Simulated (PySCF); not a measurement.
# C₅H₈Si: core binding energies at several levels of theory, part 2 of 4

PySCF 2.14.0. Atoms count from 0. Earlier steps stand in the parts before.

### 5 X-ray photoelectron lines: PBE0, X2C

Job settings and geometry (Å):

```
{"job": {"kind": "xps", "xc": "PBE0"}, "charge": 0, "multiplicity": 1}
C      3.221294     0.812908     0.405701
C      2.286067     0.043896     0.355456
C      1.135043    -0.838329     0.322159
Si    -0.427026     0.006541     0.973043
C     -2.075966    -0.553690     0.329735
C     -1.590294     0.803495    -0.229122
H      4.056570     1.486466     0.448679
H      0.922285    -1.169951    -0.708578
H      1.328309    -1.749133     0.914702
H     -0.311419     0.539940     2.352531
H     -2.952982    -0.528109     0.986154
H     -2.120976    -1.385609    -0.382774
H     -1.324139     0.828393    -1.292144
H     -2.157764     1.690109     0.074608
```

With the program's defaults for keys left out, this is: delta-SCF UKS PBE0, pcX-2 on the ionised atom, pcseg-1 elsewhere, spin-free X2C.

Log:

```text
ground state, core basis on atom 0 (C), 159 functions
  cycle   1  E = -484.90536856  |g| = 4.56e-01
  cycle   2  E = -484.87971827  |g| = 5.40e-01
  cycle   3  E = -484.95871839  |g| = 1.12e-01
  cycle   4  E = -484.96147495  |g| = 5.18e-02
  cycle   5  E = -484.96207723  |g| = 1.79e-02
  cycle   6  E = -484.96215997  |g| = 2.31e-03
  cycle   7  E = -484.96216123  |g| = 3.86e-04
  E(ground) = -484.96214381 Eh
hole in C 1s of atom 0
  cycle   1  E = -473.74835207  |g| = 1.51e+00
  cycle   2  E = -471.38304003  |g| = 2.22e+00
  cycle   3  E = -474.02019055  |g| = 6.78e-01
  cycle   4  E = -474.23833594  |g| = 4.10e-01
  cycle   5  E = -474.30231433  |g| = 1.86e-01
  cycle   6  E = -474.31807584  |g| = 3.72e-02
  cycle   7  E = -474.31888957  |g| = 1.14e-02
  cycle   8  E = -474.31900439  |g| = 6.11e-03
  cycle   9  E = -474.31905058  |g| = 3.21e-03
  cycle  10  E = -474.31908356  |g| = 1.95e-03
  cycle  11  E = -474.31909173  |g| = 7.10e-04
  cycle  12  E = -474.31909295  |g| = 1.32e-04
  E(ion) = -474.31912913 Eh   <S^2> = 0.7919   hole on atom = 1.000   binding energy = 289.611 eV
ground state, core basis on atom 1 (C), 159 functions
  cycle   1  E = -484.96317133  |g| = 6.18e-02
  cycle   2  E = -484.96270581  |g| = 4.88e-02
  cycle   3  E = -484.96280075  |g| = 4.46e-02
  cycle   4  E = -484.96330091  |g| = 2.12e-03
  cycle   5  E = -484.96330135  |g| = 1.68e-04
  E(ground) = -484.96323444 Eh
hole in C 1s of atom 1
  cycle   1  E = -473.73266985  |g| = 1.52e+00
  cycle   2  E = -471.67750849  |g| = 2.17e+00
  cycle   3  E = -474.03078457  |g| = 6.17e-01
  cycle   4  E = -474.21525291  |g| = 4.12e-01
  cycle   5  E = -474.28244807  |g| = 1.43e-01
  cycle   6  E = -474.29104712  |g| = 6.05e-02
  cycle   7  E = -474.29295313  |g| = 1.45e-02
  cycle   8  E = -474.29316036  |g| = 6.34e-03
  cycle   9  E = -474.29326861  |g| = 3.90e-03
  cycle  10  E = -474.29335019  |g| = 1.38e-03
  cycle  11  E = -474.29335786  |g| = 6.13e-04
  cycle  12  E = -474.29335812  |g| = 1.87e-04
  E(ion) = -474.29335119 Eh   <S^2> = 0.8084   hole on atom = 1.000   binding energy = 290.342 eV
ground state, core basis on atom 2 (C), 159 functions
  cycle   1  E = -484.95938631  |g| = 5.83e-02
  cycle   2  E = -484.95936339  |g| = 1.68e-02
  cycle   3  E = -484.95933183  |g| = 2.02e-02
  cycle   4  E = -484.95942382  |g| = 5.58e-03
  cycle   5  E = -484.95943134  |g| = 2.88e-04
  E(ground) = -484.95932962 Eh
hole in C 1s of atom 2
  cycle   1  E = -473.70974462  |g| = 1.52e+00
  cycle   2  E = -473.12823531  |g| = 1.73e+00
  cycle   3  E = -474.14411541  |g| = 5.13e-01
  cycle   4  E = -474.20372347  |g| = 3.78e-01
  cycle   5  E = -474.27523381  |g| = 4.96e-02
  cycle   6  E = -474.27623622  |g| = 2.01e-02
  cycle   7  E = -474.27645670  |g| = 4.61e-03
  cycle   8  E = -474.27647035  |g| = 1.44e-03
  cycle   9  E = -474.27647320  |g| = 5.32e-04
  cycle  10  E = -474.27647360  |g| = 2.42e-04
  E(ion) = -474.27639058 Eh   <S^2> = 0.7628   hole on atom = 1.000   binding energy = 290.698 eV
ground state, core basis on atom 3 (Si), 170 functions
  cycle   1  E = -485.02755658  |g| = 2.09e-01
  cycle   2  E = -485.02757003  |g| = 3.48e-02
  cycle   3  E = -485.02742033  |g| = 3.86e-02
  cycle   4  E = -485.02772443  |g| = 1.49e-02
  cycle   5  E = -485.02777856  |g| = 1.78e-03
  cycle   6  E = -485.02777885  |g| = 3.52e-04
  E(ground) = -485.02773256 Eh
hole in Si 1s of atom 3
  cycle   1  E = -416.17573835  |g| = 4.39e+00
  cycle   2  E = -416.44479726  |g| = 1.99e+00
  cycle   3  E = -416.92288861  |g| = 7.70e-01
  cycle   4  E = -417.16894505  |g| = 4.19e-01
  cycle   5  E = -417.24679724  |g| = 1.89e-01
  cycle   6  E = -417.26483194  |g| = 3.10e-02
  cycle   7  E = -417.26525977  |g| = 1.40e-02
  cycle   8  E = -417.26536565  |g| = 1.34e-03
  cycle   9  E = -417.26536693  |g| = 5.17e-04
  cycle  10  E = -417.26536683  |g| = 2.05e-04
  E(ion) = -417.26525925 Eh   <S^2> = 0.7523   hole on atom = 1.000   binding energy = 1843.911 eV
hole in Si 2p of atom 3
  cycle   1  E = -480.78541459  |g| = 1.23e+00
  cycle   2  E = -480.72341703  |g| = 1.04e+00
  cycle   3  E = -481.07241300  |g| = 2.97e-01
  cycle   4  E = -481.10897081  |g| = 1.69e-01
  cycle   5  E = -481.12198625  |g| = 5.55e-02
  cycle   6  E = -481.12350093  |g| = 1.57e-02
  cycle   7  E = -481.12363566  |g| = 1.90e-03
  cycle   8  E = -481.12363831  |g| = 7.76e-04
  cycle   9  E = -481.12363946  |g| = 2.93e-04
  E(ion) = -481.12354313 Eh   <S^2> = 0.7532   hole on atom = 1.002   binding energy = 106.238 eV
  2p3/2 = 106.027 eV   2p1/2 = 106.642 eV
ground state, core basis on atom 4 (C), 159 functions
  cycle   1  E = -484.96013780  |g| = 5.89e-02
  cycle   2  E = -484.96013595  |g| = 1.64e-02
  cycle   3  E = -484.96012228  |g| = 1.83e-02
  cycle   4  E = -484.96020436  |g| = 5.19e-03
  cycle   5  E = -484.96021035  |g| = 7.98e-04
  cycle   6  E = -484.96021062  |g| = 1.04e-04
  E(ground) = -484.96024658 Eh
hole in C 1s of atom 4
  cycle   1  E = -473.74282368  |g| = 1.52e+00
  cycle   2  E = -473.22090069  |g| = 1.72e+00
  cycle   3  E = -474.28950341  |g| = 2.65e-01
  cycle   4  E = -474.31744672  |g| = 7.98e-02
  cycle   5  E = -474.31956357  |g| = 5.20e-02
  cycle   6  E = -474.32086416  |g| = 1.43e-02
  cycle   7  E = -474.32097361  |g| = 2.67e-03
  cycle   8  E = -474.32098067  |g| = 1.35e-03
  cycle   9  E = -474.32098253  |g| = 6.45e-04
  cycle  10  E = -474.32098272  |g| = 1.60e-04
  E(ion) = -474.32095202 Eh   <S^2> = 0.7653   hole on atom = 1.000   binding energy = 289.510 eV
```

Run time: 57 s. Hardware: 1 thread of Arm Neoverse V1, shared host; peak memory 0.73 GiB.

Binding energies by hole, beside the orbital energy of the ground state; the difference holds orbital relaxation and, for a density functional, its self-interaction error:

```
       hole  stands for                                     environment  ΔSCF (eV; 2p as the shell's mean)  −ε (eV)   ⟨S²⟩
  C1s on C0          C0                          terminal alkyne carbon                             289.61    278.2  0.792
  C1s on C1          C1                                   alkyne carbon                             290.34    278.6  0.808
  C1s on C2          C2                propargylic sp3 CH2 bonded to Si                             290.70    279.1  0.763
Si1s on Si3         Si3  silicon bonded to 3 C, H, in a 3-membered ring                            1843.91   1806.5  0.752
Si2p on Si3         Si3  silicon bonded to 3 C, H, in a 3-membered ring                             106.23     99.4  0.753
  C1s on C4      C4, C5                      three-membered-ring carbon                             289.51    278.3  0.765
```

Each hole run stands for the others of its class of like atoms.

With the spin-orbit splitting: Si3 2p3/2 106.03, 2p1/2 106.64 eV. The table gives each 2p level as the mean over the whole 2p shell (two parts 2p3/2, one part 2p1/2), which differs a little from the single hole in the log.

### 6 X-ray photoelectron lines: PBE, X2C

The job, as its differences from that of step 5:

```diff
@@ -1,2 +1,2 @@
-{"job": {"kind": "xps", "xc": "PBE0"}, "charge": 0, "multiplicity": 1}
+{"job": {"kind": "xps", "xc": "PBE"}, "charge": 0, "multiplicity": 1}
 C      3.221294     0.812908     0.405701
```

Method: delta-SCF UKS PBE, pcX-2 on the ionised atom, pcseg-1 elsewhere, spin-free X2C.

Log:

```text
ground state, core basis on atom 0 (C), 159 functions
  cycle   1  E = -484.79537242  |g| = 6.51e-01
  cycle   2  E = -484.56238073  |g| = 1.08e+00
  cycle   3  E = -484.89976870  |g| = 2.21e-01
  cycle   4  E = -484.91191908  |g| = 1.03e-01
  cycle   5  E = -484.91388426  |g| = 5.42e-02
  cycle   6  E = -484.91464745  |g| = 7.23e-03
  cycle   7  E = -484.91466230  |g| = 2.02e-03
  cycle   8  E = -484.91466196  |g| = 4.89e-04
  E(ground) = -484.91460101 Eh
hole in C 1s of atom 0
  cycle   1  E = -473.71633551  |g| = 1.52e+00
  cycle   2  E = -468.60698967  |g| = 2.78e+00
  cycle   3  E = -473.36875356  |g| = 1.21e+00
  cycle   4  E = -474.01330373  |g| = 7.46e-01
  cycle   5  E = -474.20848145  |g| = 4.00e-01
  cycle   6  E = -474.28075134  |g| = 1.09e-01
  cycle   7  E = -474.28723363  |g| = 3.82e-02
  cycle   8  E = -474.28808403  |g| = 1.84e-02
  cycle   9  E = -474.28828905  |g| = 4.56e-03
  cycle  10  E = -474.28830214  |g| = 1.65e-03
  cycle  11  E = -474.28830397  |g| = 5.96e-04
  cycle  12  E = -474.28830397  |g| = 2.85e-04
  E(ion) = -474.28831049 Eh   <S^2> = 0.7763   hole on atom = 1.000   binding energy = 289.156 eV
ground state, core basis on atom 1 (C), 159 functions
  cycle   1  E = -484.91534006  |g| = 7.71e-02
  cycle   2  E = -484.91357097  |g| = 8.80e-02
  cycle   3  E = -484.91371011  |g| = 8.43e-02
  cycle   4  E = -484.91552324  |g| = 8.89e-03
  cycle   5  E = -484.91554629  |g| = 5.82e-04
  cycle   6  E = -484.91554644  |g| = 3.17e-04
  E(ground) = -484.91541784 Eh
hole in C 1s of atom 1
  cycle   1  E = -473.70110054  |g| = 1.53e+00
  cycle   2  E = -467.76926257  |g| = 2.89e+00
  cycle   3  E = -473.05479196  |g| = 1.29e+00
  cycle   4  E = -474.11905281  |g| = 5.64e-01
  cycle   5  E = -474.17306557  |g| = 4.31e-01
  cycle   6  E = -474.23806893  |g| = 2.02e-01
  cycle   7  E = -474.26178404  |g| = 3.89e-02
  cycle   8  E = -474.26284701  |g| = 1.45e-02
  cycle   9  E = -474.26298765  |g| = 3.55e-03
  cycle  10  E = -474.26299756  |g| = 1.65e-03
  cycle  11  E = -474.26300278  |g| = 1.13e-03
  cycle  12  E = -474.26300353  |g| = 5.96e-04
  cycle  13  E = -474.26300441  |g| = 1.62e-04
  E(ion) = -474.26295312 Eh   <S^2> = 0.7821   hole on atom = 1.000   binding energy = 289.868 eV
ground state, core basis on atom 2 (C), 159 functions
  cycle   1  E = -484.91159703  |g| = 7.25e-02
  cycle   2  E = -484.91148584  |g| = 2.63e-02
  cycle   3  E = -484.91123521  |g| = 4.08e-02
  cycle   4  E = -484.91159775  |g| = 1.49e-02
  cycle   5  E = -484.91165657  |g| = 1.36e-03
  cycle   6  E = -484.91165647  |g| = 2.72e-04
  E(ground) = -484.91148971 Eh
hole in C 1s of atom 2
  cycle   1  E = -473.67491652  |g| = 1.53e+00
  cycle   2  E = -472.14615889  |g| = 2.28e+00
  cycle   3  E = -473.86308614  |g| = 8.37e-01
  cycle   4  E = -474.01367531  |g| = 6.53e-01
  cycle   5  E = -474.23304439  |g| = 1.41e-01
  cycle   6  E = -474.23965762  |g| = 8.06e-02
  cycle   7  E = -474.24339025  |g| = 1.31e-02
  cycle   8  E = -474.24349155  |g| = 3.27e-03
  cycle   9  E = -474.24349727  |g| = 6.48e-04
  cycle  10  E = -474.24349849  |g| = 2.21e-04
  E(ion) = -474.24335871 Eh   <S^2> = 0.7604   hole on atom = 1.000   binding energy = 290.295 eV
ground state, core basis on atom 3 (Si), 170 functions
  cycle   1  E = -484.98062346  |g| = 2.68e-01
  cycle   2  E = -484.98044455  |g| = 5.49e-02
  cycle   3  E = -484.97954800  |g| = 7.51e-02
  cycle   4  E = -484.98057786  |g| = 3.79e-02
  cycle   5  E = -484.98092991  |g| = 7.77e-03
  cycle   6  E = -484.98094595  |g| = 1.76e-03
  cycle   7  E = -484.98094753  |g| = 1.62e-04
  E(ground) = -484.98087339 Eh
hole in Si 1s of atom 3
  cycle   1  E = -416.16238548  |g| = 4.42e+00
  cycle   2  E = -415.22845050  |g| = 2.69e+00
  cycle   3  E = -415.47261292  |g| = 1.65e+00
  cycle   4  E = -416.93295103  |g| = 7.46e-01
  cycle   5  E = -416.94422809  |g| = 7.58e-01
  cycle   6  E = -417.25486193  |g| = 1.05e-01
  cycle   7  E = -417.25807576  |g| = 6.99e-02
  cycle   8  E = -417.26058130  |g| = 1.40e-02
  cycle   9  E = -417.26066803  |g| = 6.23e-03
  cycle  10  E = -417.26069157  |g| = 1.14e-03
  cycle  11  E = -417.26069277  |g| = 3.73e-04
  E(ion) = -417.26053822 Eh   <S^2> = 0.7517   hole on atom = 1.000   binding energy = 1842.764 eV
hole in Si 2p of atom 3
  cycle   1  E = -480.74808336  |g| = 1.24e+00
  cycle   2  E = -480.12787774  |g| = 1.50e+00
  cycle   3  E = -480.89420388  |g| = 5.69e-01
  cycle   4  E = -481.00842304  |g| = 3.91e-01
  cycle   5  E = -481.07623177  |g| = 1.52e-01
  cycle   6  E = -481.08756279  |g| = 4.64e-02
  cycle   7  E = -481.08876678  |g| = 9.68e-03
  cycle   8  E = -481.08881474  |g| = 2.73e-03
  cycle   9  E = -481.08881859  |g| = 9.36e-04
  cycle  10  E = -481.08881982  |g| = 3.82e-04
  E(ion) = -481.08868869 Eh   <S^2> = 0.7517   hole on atom = 1.002   binding energy = 105.912 eV
  2p3/2 = 105.694 eV   2p1/2 = 106.317 eV
ground state, core basis on atom 4 (C), 159 functions
  cycle   1  E = -484.91220851  |g| = 7.43e-02
  cycle   2  E = -484.91204510  |g| = 3.23e-02
  cycle   3  E = -484.91175628  |g| = 4.64e-02
  cycle   4  E = -484.91224405  |g| = 2.09e-02
  cycle   5  E = -484.91235953  |g| = 2.32e-03
  cycle   6  E = -484.91235835  |g| = 4.11e-04
  E(ground) = -484.91237646 Eh
hole in C 1s of atom 4
  cycle   1  E = -473.70654405  |g| = 1.53e+00
  cycle   2  E = -467.84142760  |g| = 3.18e+00
  cycle   3  E = -473.90231870  |g| = 7.26e-01
  cycle   4  E = -474.16794765  |g| = 4.26e-01
  cycle   5  E = -474.23118823  |g| = 3.17e-01
  cycle   6  E = -474.27656588  |g| = 1.32e-01
  cycle   7  E = -474.28507527  |g| = 2.75e-02
  cycle   8  E = -474.28541859  |g| = 8.55e-03
  cycle   9  E = -474.28545636  |g| = 2.39e-03
  cycle  10  E = -474.28545964  |g| = 7.56e-04
  cycle  11  E = -474.28546023  |g| = 2.72e-04
  E(ion) = -474.28539886 Eh   <S^2> = 0.7622   hole on atom = 1.000   binding energy = 289.175 eV
```

Run time: 30 s. Hardware: 1 thread of Arm Neoverse V1, shared host; peak memory 0.61 GiB.

The holes in one table. −ε is the ground-state orbital energy:

```
       hole  stands for                                     environment  ΔSCF (eV; 2p as the shell's mean)  −ε (eV)   ⟨S²⟩
  C1s on C0          C0                          terminal alkyne carbon                             289.16    268.8  0.776
  C1s on C1          C1                                   alkyne carbon                             289.87    269.3  0.782
  C1s on C2          C2                propargylic sp3 CH2 bonded to Si                             290.29    269.9  0.760
Si1s on Si3         Si3  silicon bonded to 3 C, H, in a 3-membered ring                            1842.76   1783.3  0.752
Si2p on Si3         Si3  silicon bonded to 3 C, H, in a 3-membered ring                             105.90     93.9  0.752
  C1s on C4      C4, C5                      three-membered-ring carbon                             289.17    269.1  0.762
```

Each hole run stands for the others of its class of like atoms.

With the spin-orbit splitting: Si3 2p3/2 105.69, 2p1/2 106.32 eV. The table gives each 2p level as the mean over the whole 2p shell (two parts 2p3/2, one part 2p1/2), which differs a little from the single hole in the log.

### 7 X-ray photoelectron lines: HF, X2C

The job, as its differences from that of step 6:

```diff
@@ -1,2 +1,2 @@
-{"job": {"kind": "xps", "xc": "PBE"}, "charge": 0, "multiplicity": 1}
+{"job": {"kind": "xps", "xc": "HF"}, "charge": 0, "multiplicity": 1}
 C      3.221294     0.812908     0.405701
```

Method: delta-SCF UKS HF, pcX-2 on the ionised atom, pcseg-1 elsewhere, spin-free X2C.

Log:

```text
ground state, core basis on atom 0 (C), 159 functions
  cycle   1  E = -483.32051915  |g| = 4.17e-01
  cycle   2  E = -483.38439164  |g| = 1.64e-01
  cycle   3  E = -483.39104442  |g| = 8.82e-02
  cycle   4  E = -483.39326472  |g| = 1.74e-02
  cycle   5  E = -483.39334593  |g| = 3.27e-03
  cycle   6  E = -483.39335142  |g| = 8.01e-04
  cycle   7  E = -483.39335194  |g| = 2.68e-04
  E(ground) = -483.39335194 Eh
hole in C 1s of atom 0
  cycle   1  E = -472.16256768  |g| = 1.49e+00
  cycle   2  E = -472.42444254  |g| = 9.38e-01
  cycle   3  E = -472.71517683  |g| = 1.94e-01
  cycle   4  E = -472.73175150  |g| = 5.39e-02
  cycle   5  E = -472.73393814  |g| = 2.59e-02
  cycle   6  E = -472.73588876  |g| = 2.22e-02
  cycle   7  E = -472.73826367  |g| = 1.86e-02
  cycle   8  E = -472.74145656  |g| = 1.15e-02
  cycle   9  E = -472.74203866  |g| = 2.19e-03
  cycle  10  E = -472.74204354  |g| = 1.24e-03
  cycle  11  E = -472.74204688  |g| = 4.82e-04
  E(ion) = -472.74204688 Eh   <S^2> = 1.0782   hole on atom = 1.000   binding energy = 289.837 eV
ground state, core basis on atom 1 (C), 159 functions
  cycle   1  E = -483.39493571  |g| = 2.72e-02
  cycle   2  E = -483.39500692  |g| = 9.14e-03
  cycle   3  E = -483.39502149  |g| = 5.50e-03
  cycle   4  E = -483.39502867  |g| = 3.44e-04
  E(ground) = -483.39502867 Eh
hole in C 1s of atom 1
  cycle   1  E = -472.14781448  |g| = 1.50e+00
  cycle   2  E = -472.35241218  |g| = 1.00e+00
  cycle   3  E = -472.68498674  |g| = 2.28e-01
  cycle   4  E = -472.70715236  |g| = 5.45e-02
  cycle   5  E = -472.70960844  |g| = 2.88e-02
  cycle   6  E = -472.71168746  |g| = 2.70e-02
  cycle   7  E = -472.71503524  |g| = 2.52e-02
  cycle   8  E = -472.72328146  |g| = 1.61e-02
  cycle   9  E = -472.72427870  |g| = 3.68e-03
  cycle  10  E = -472.72428100  |g| = 2.63e-03
  cycle  11  E = -472.72429479  |g| = 1.73e-03
  cycle  12  E = -472.72429632  |g| = 1.39e-03
  cycle  13  E = -472.72430389  |g| = 6.62e-04
  cycle  14  E = -472.72430597  |g| = 1.30e-04
  E(ion) = -472.72430597 Eh   <S^2> = 1.2835   hole on atom = 1.000   binding energy = 290.365 eV
ground state, core basis on atom 2 (C), 159 functions
  cycle   1  E = -483.39118116  |g| = 2.71e-02
  cycle   2  E = -483.39126134  |g| = 4.80e-03
  cycle   3  E = -483.39126698  |g| = 2.47e-03
  cycle   4  E = -483.39126842  |g| = 5.32e-04
  cycle   5  E = -483.39126853  |g| = 2.98e-04
  E(ground) = -483.39126853 Eh
hole in C 1s of atom 2
  cycle   1  E = -472.13207402  |g| = 1.50e+00
  cycle   2  E = -472.46251206  |g| = 8.06e-01
  cycle   3  E = -472.68516625  |g| = 1.51e-01
  cycle   4  E = -472.69430544  |g| = 5.75e-02
  cycle   5  E = -472.69607428  |g| = 1.67e-02
  cycle   6  E = -472.69648653  |g| = 9.58e-03
  cycle   7  E = -472.69670106  |g| = 4.42e-03
  cycle   8  E = -472.69675616  |g| = 2.51e-03
  cycle   9  E = -472.69677491  |g| = 2.18e-03
  cycle  10  E = -472.69679277  |g| = 2.04e-03
  cycle  11  E = -472.69684105  |g| = 1.73e-03
  cycle  12  E = -472.69692468  |g| = 9.36e-04
  cycle  13  E = -472.69694598  |g| = 4.40e-04
  cycle  14  E = -472.69694743  |g| = 2.52e-04
  E(ion) = -472.69694743 Eh   <S^2> = 0.8063   hole on atom = 1.000   binding energy = 291.007 eV
ground state, core basis on atom 3 (Si), 170 functions
  cycle   1  E = -483.46070941  |g| = 7.41e-02
  cycle   2  E = -483.46094772  |g| = 9.13e-03
  cycle   3  E = -483.46096142  |g| = 4.80e-03
  cycle   4  E = -483.46096712  |g| = 1.25e-03
  cycle   5  E = -483.46096764  |g| = 3.73e-04
  E(ground) = -483.46096764 Eh
hole in Si 1s of atom 3
  cycle   1  E = -414.52418174  |g| = 4.32e+00
  cycle   2  E = -415.45268848  |g| = 1.05e+00
  cycle   3  E = -415.58131100  |g| = 1.27e-01
  cycle   4  E = -415.58770254  |g| = 4.47e-02
  cycle   5  E = -415.58871616  |g| = 1.22e-02
  cycle   6  E = -415.58882742  |g| = 5.20e-03
  cycle   7  E = -415.58887410  |g| = 2.77e-03
  cycle   8  E = -415.58889610  |g| = 1.89e-03
  cycle   9  E = -415.58891121  |g| = 1.09e-03
  cycle  10  E = -415.58891825  |g| = 5.00e-04
  E(ion) = -415.58891825 Eh   <S^2> = 0.7575   hole on atom = 1.000   binding energy = 1846.893 eV
hole in Si 2p of atom 3
  cycle   1  E = -479.23477091  |g| = 1.21e+00
  cycle   2  E = -479.51469896  |g| = 4.48e-01
  cycle   3  E = -479.56465521  |g| = 5.18e-02
  cycle   4  E = -479.56606463  |g| = 2.77e-02
  cycle   5  E = -479.56652384  |g| = 9.62e-03
  cycle   6  E = -479.56662852  |g| = 4.81e-03
  cycle   7  E = -479.56668188  |g| = 2.52e-03
  cycle   8  E = -479.56670031  |g| = 1.55e-03
  cycle   9  E = -479.56670906  |g| = 9.60e-04
  cycle  10  E = -479.56671363  |g| = 7.21e-04
  cycle  11  E = -479.56671670  |g| = 5.91e-04
  cycle  12  E = -479.56671971  |g| = 4.83e-04
  E(ion) = -479.56671971 Eh   <S^2> = 0.7621   hole on atom = 1.002   binding energy = 105.968 eV
  2p3/2 = 105.781 eV   2p1/2 = 106.375 eV
ground state, core basis on atom 4 (C), 159 functions
  cycle   1  E = -483.39263237  |g| = 2.85e-02
  cycle   2  E = -483.39274731  |g| = 5.11e-03
  cycle   3  E = -483.39275538  |g| = 2.34e-03
  cycle   4  E = -483.39275710  |g| = 5.59e-04
  cycle   5  E = -483.39275728  |g| = 2.26e-04
  E(ground) = -483.39275728 Eh
hole in C 1s of atom 4
  cycle   1  E = -472.17038578  |g| = 1.50e+00
  cycle   2  E = -472.50183247  |g| = 8.48e-01
  cycle   3  E = -472.74322559  |g| = 1.10e-01
  cycle   4  E = -472.74879062  |g| = 2.33e-02
  cycle   5  E = -472.74948869  |g| = 1.54e-02
  cycle   6  E = -472.74986998  |g| = 9.60e-03
  cycle   7  E = -472.75007551  |g| = 4.06e-03
  cycle   8  E = -472.75011309  |g| = 1.56e-03
  cycle   9  E = -472.75011787  |g| = 4.23e-04
  E(ion) = -472.75011787 Eh   <S^2> = 0.7932   hole on atom = 1.000   binding energy = 289.601 eV
```

It took 37 s on 1 thread of Arm Neoverse V1, shared host; peak memory 0.59 GiB.

Binding energies by hole, beside the orbital energy of the ground state; the difference holds orbital relaxation and, for a density functional, its self-interaction error:

```
       hole  stands for                                     environment  ΔSCF (eV; 2p as the shell's mean)  −ε (eV)   ⟨S²⟩
  C1s on C0          C0                          terminal alkyne carbon                  289.84 (doubtful)    305.6  1.078
  C1s on C1          C1                                   alkyne carbon                  290.37 (doubtful)    306.1  1.283
  C1s on C2          C2                propargylic sp3 CH2 bonded to Si                             291.01    306.4  0.806
Si1s on Si3         Si3  silicon bonded to 3 C, H, in a 3-membered ring                            1846.89   1875.9  0.758
Si2p on Si3         Si3  silicon bonded to 3 C, H, in a 3-membered ring                             105.98    115.0  0.762
  C1s on C4      C4, C5                      three-membered-ring carbon                             289.60    305.4  0.793
```

Each hole run stands for the others of its class of like atoms.

Doubtful: the ion did not converge, its hole moved, or its ⟨S²⟩ is well above 0.75.

With the spin-orbit splitting: Si3 2p3/2 105.78, 2p1/2 106.38 eV. The table gives each 2p level as the mean over the whole 2p shell (two parts 2p3/2, one part 2p1/2), which differs a little from the single hole in the log.

(Part 2 of 4 ends here.)
